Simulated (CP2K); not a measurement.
**GeHCl3 (SMILES [Cl][GeH]([Cl])[Cl]) at PM6**

What is the energy change on altering one bond length of GeHCl3 at PM6? 

The results are computed with CP2K 2026.2.

7 further runs of the same task are left out: 7 that didn't finish. Runs told in other sessions of the task aren't counted.

## 1. The molecule

The species is GeHCl3 (5 atoms), meant as a singlet with charge 0. As SMILES, `[Cl][GeH]([Cl])[Cl]`. The coordinates come from a PBE0-D4/def2-TZVP relaxation.

Bond lengths: Cl1–Ge2 2.126 Å, Ge2–Cl3 2.126 Å, Ge2–Cl4 2.126 Å, Ge2–H5 1.525 Å. Angles: Cl1–Ge2–Cl3 108.5°, Cl1–Ge2–Cl4 108.5°, Cl3–Ge2–Cl4 108.5°, Cl1–Ge2–H5 110.4°, Cl3–Ge2–H5 110.5°, Cl4–Ge2–H5 110.5°.

## 2. The energy at PM6

mol.inp

```
&global
   project_name mol
   run_type ENERGY
   print_level MEDIUM
&end

&force_eval
   method QUICKSTEP
   &dft
      &qs
         method PM6
         eps_default 1.0E-10
         &se
            &coulomb
               cutoff [angstrom] 50
               rc_range [angstrom] 0
            &end
            &exchange
               cutoff [angstrom] 50
               rc_range [angstrom] 0
            &end
         &end
      &end
      &poisson
         periodic NONE
         poisson_solver ANALYTIC
      &end
      &scf
         scf_guess ATOMIC
         eps_scf 1.0E-07
         max_scf 40
         &ot
            minimizer DIIS
            preconditioner FULL_SINGLE_INVERSE
         &end
         &outer_scf
            eps_scf 1.0E-07
            max_scf 5
         &end
      &end
      &print
         &moments
            periodic F
            reference COM
            max_moment 1
         &end
         &mo_cubes
            nlumo 3
            nhomo -1
            write_cube F
         &end
         &hirshfeld OFF
         &end
      &end
   &end
   &subsys
      &cell
         abc 14.3 15 15.4
         periodic NONE
      &end
      &coord
         Cl    -1.177700    -0.012800     1.700700
         Ge     0.102400     0.090600     0.006200
         Cl     1.117900    -1.767600    -0.185300
         Cl    -1.095100     0.385600    -1.725800
         H      1.102600     1.230700     0.163000
      &end
      &topology
         &center_coordinates
         &end
      &end
   &end
&end
```

Started as:

```
OMP_NUM_THREADS=1 cp2k.psmp mol.inp > mol.out
```

Log:

```text
CP2K| version string:                                       CP2K version 2026.2
[...]
 GLOBAL| Method name                                                        CP2K
[...]
 GLOBAL| Run type                                                         ENERGY
[...]
                             - Atoms:                                          5
[...]
                             - Spherical basis functions:                     32
[...]
 Number of electrons:                                                         26
[...]
     1 OT DIIS     0.80E-01    0.0     0.24945890       -28.9093000365 -2.89E+01
[...]
    11 OT DIIS     0.80E-01    0.0     0.00000006       -31.6178295300 -1.66E-12
  *** SCF run converged in    11 steps ***
  Core-core repulsion energy [eV]:                           1163.83595374852780
  Core Hamiltonian energy [eV]:                             -1362.39952385965853
  Two-electron integral energy [eV]:                        -1323.60265188275866
  Electronic energy [eV]:                                   -2024.20084980103775
  Total energy [eV]:                                         -860.36489605250995
  Atomic reference energy [eV]:                               856.55950424889522
  Heat of formation [kcal/mol]:                               -87.75442665914007
[...]
 SE_DIPOLE| Moment [Debye]         -1.66452120      -1.89739033      -0.26072385
 SE_DIPOLE| Derivative [a.u.]       0.00000000       0.00000000       0.00000000
 *** WARNING in qs_scf_post_se.F:140 :: Printing of MO cube files not ***
 *** implemented for Semi-Empirical method.                           ***
 ENERGY| Total FORCE_EVAL ( QS ) energy [hartree]            -31.617829530019073
[...]
```

Wall time 1.4 s (1 thread of Intel Xeon 6975P-C (Granite Rapids), shared host); peak memory 0.19 GiB.

## 3. The distorted shape, same level

gas.inp

```
&GLOBAL
 PROJECT_NAME gas
 RUN_TYPE ENERGY
 PRINT_LEVEL MEDIUM
&END GLOBAL

&FORCE_EVAL
 METHOD QUICKSTEP
 &DFT
  &QS
   METHOD PM6
   EPS_DEFAULT 1.0E-10
   &SE
    &COULOMB
     CUTOFF [angstrom] 50
     RC_RANGE [angstrom] 0
    &END COULOMB
    &EXCHANGE
     CUTOFF [angstrom] 50
     RC_RANGE [angstrom] 0
    &END EXCHANGE
   &END SE
  &END QS
  &POISSON
   PERIODIC NONE
   POISSON_SOLVER ANALYTIC
  &END POISSON
  &SCF
   SCF_GUESS ATOMIC
   EPS_SCF 1.0E-07
   MAX_SCF 40
   &OT
    MINIMIZER DIIS
    PRECONDITIONER FULL_SINGLE_INVERSE
   &END OT
   &OUTER_SCF
    EPS_SCF 1.0E-07
    MAX_SCF 5
   &END OUTER_SCF
  &END SCF
  &PRINT
   &MOMENTS
    PERIODIC F
    REFERENCE COM
    MAX_MOMENT 1
   &END MOMENTS
   &MO_CUBES
    NLUMO 3
    NHOMO -1
    WRITE_CUBE F
   &END MO_CUBES
   &HIRSHFELD OFF
   &END HIRSHFELD
  &END PRINT
 &END DFT
 &SUBSYS
  &CELL
   ABC 15.5 17.2 15.4
   PERIODIC NONE
  &END CELL
  &COORD
   Cl    -2.396306     2.217050     1.930501
   Ge    -1.116206     2.320450     0.236001
   Cl     1.117900    -1.767600    -0.185300
   Cl    -2.313706     2.615450    -1.495999
   H     -0.116006     3.460550     0.392801
  &END COORD
  &TOPOLOGY
   &CENTER_COORDINATES
   &END CENTER_COORDINATES
  &END TOPOLOGY
 &END SUBSYS
&END FORCE_EVAL
```

Started as:

```
OMP_NUM_THREADS=1 cp2k.psmp gas.inp > gas.out
```

Log:

```text
CP2K| version string:                                       CP2K version 2026.2
[...]
 GLOBAL| Method name                                                        CP2K
[...]
 GLOBAL| Run type                                                         ENERGY
[...]
                             - Atoms:                                          5
[...]
                             - Spherical basis functions:                     32
[...]
 Number of electrons:                                                         26
[...]
     1 OT DIIS     0.80E-01    0.0     0.24404020       -29.0270190083 -2.90E+01
[...]
    39 OT DIIS     0.80E-01    0.0     0.00000008       -31.4372130652 -3.00E-12
  *** SCF run converged in    39 steps ***
  Core-core repulsion energy [eV]:                            935.00695970219374
  Core Hamiltonian energy [eV]:                             -1363.34034817022871
  Two-electron integral energy [eV]:                         -854.23336725865863
  Electronic energy [eV]:                                   -1790.45703179955785
  Total energy [eV]:                                         -855.45007209736423
  Atomic reference energy [eV]:                               856.55950424889522
  Heat of formation [kcal/mol]:                                25.58411522365250
[...]
 SE_DIPOLE| Moment [Debye]          5.20686054     -13.01156488      -1.38696075
 SE_DIPOLE| Derivative [a.u.]       0.00000000       0.00000000       0.00000000
 *** WARNING in qs_scf_post_se.F:140 :: Printing of MO cube files not ***
 *** implemented for Semi-Empirical method.                           ***
 ENERGY| Total FORCE_EVAL ( QS ) energy [hartree]            -31.437213065194864
[...]
```

It took 1.6 s on 1 thread of Intel Xeon 6975P-C (Granite Rapids), shared host; peak memory 0.19 GiB.

## 4. Summary of results

At PM6:

| quantity | value |
| --- | --- |
| first shape: total energy | -31.61783 Eh |
| first shape: dipole moment | 2.54 D |
| first shape: heat of formation | -87.8 kcal/mol |
| distorted shape: total energy | -31.43721 Eh |
| distorted shape: dipole moment | 14.08 D |
| distorted shape: heat of formation | 25.6 kcal/mol |
| energy change with the Ge2–Cl3 bond stretched from 2.126 to 4.678 Å | 4.915 eV |

**Reading.** One bond (distorted shape) is far stretched, which a spin-restricted single reference describes badly. With the Ge2–Cl3 bond stretched from 2.126 to 4.678 Å the energy rises by 4.91 eV (474 kJ/mol). The first shape isn't relaxed at this level, so the change isn't measured from a minimum. A restricted reference can't describe the breaking bond well at this length.
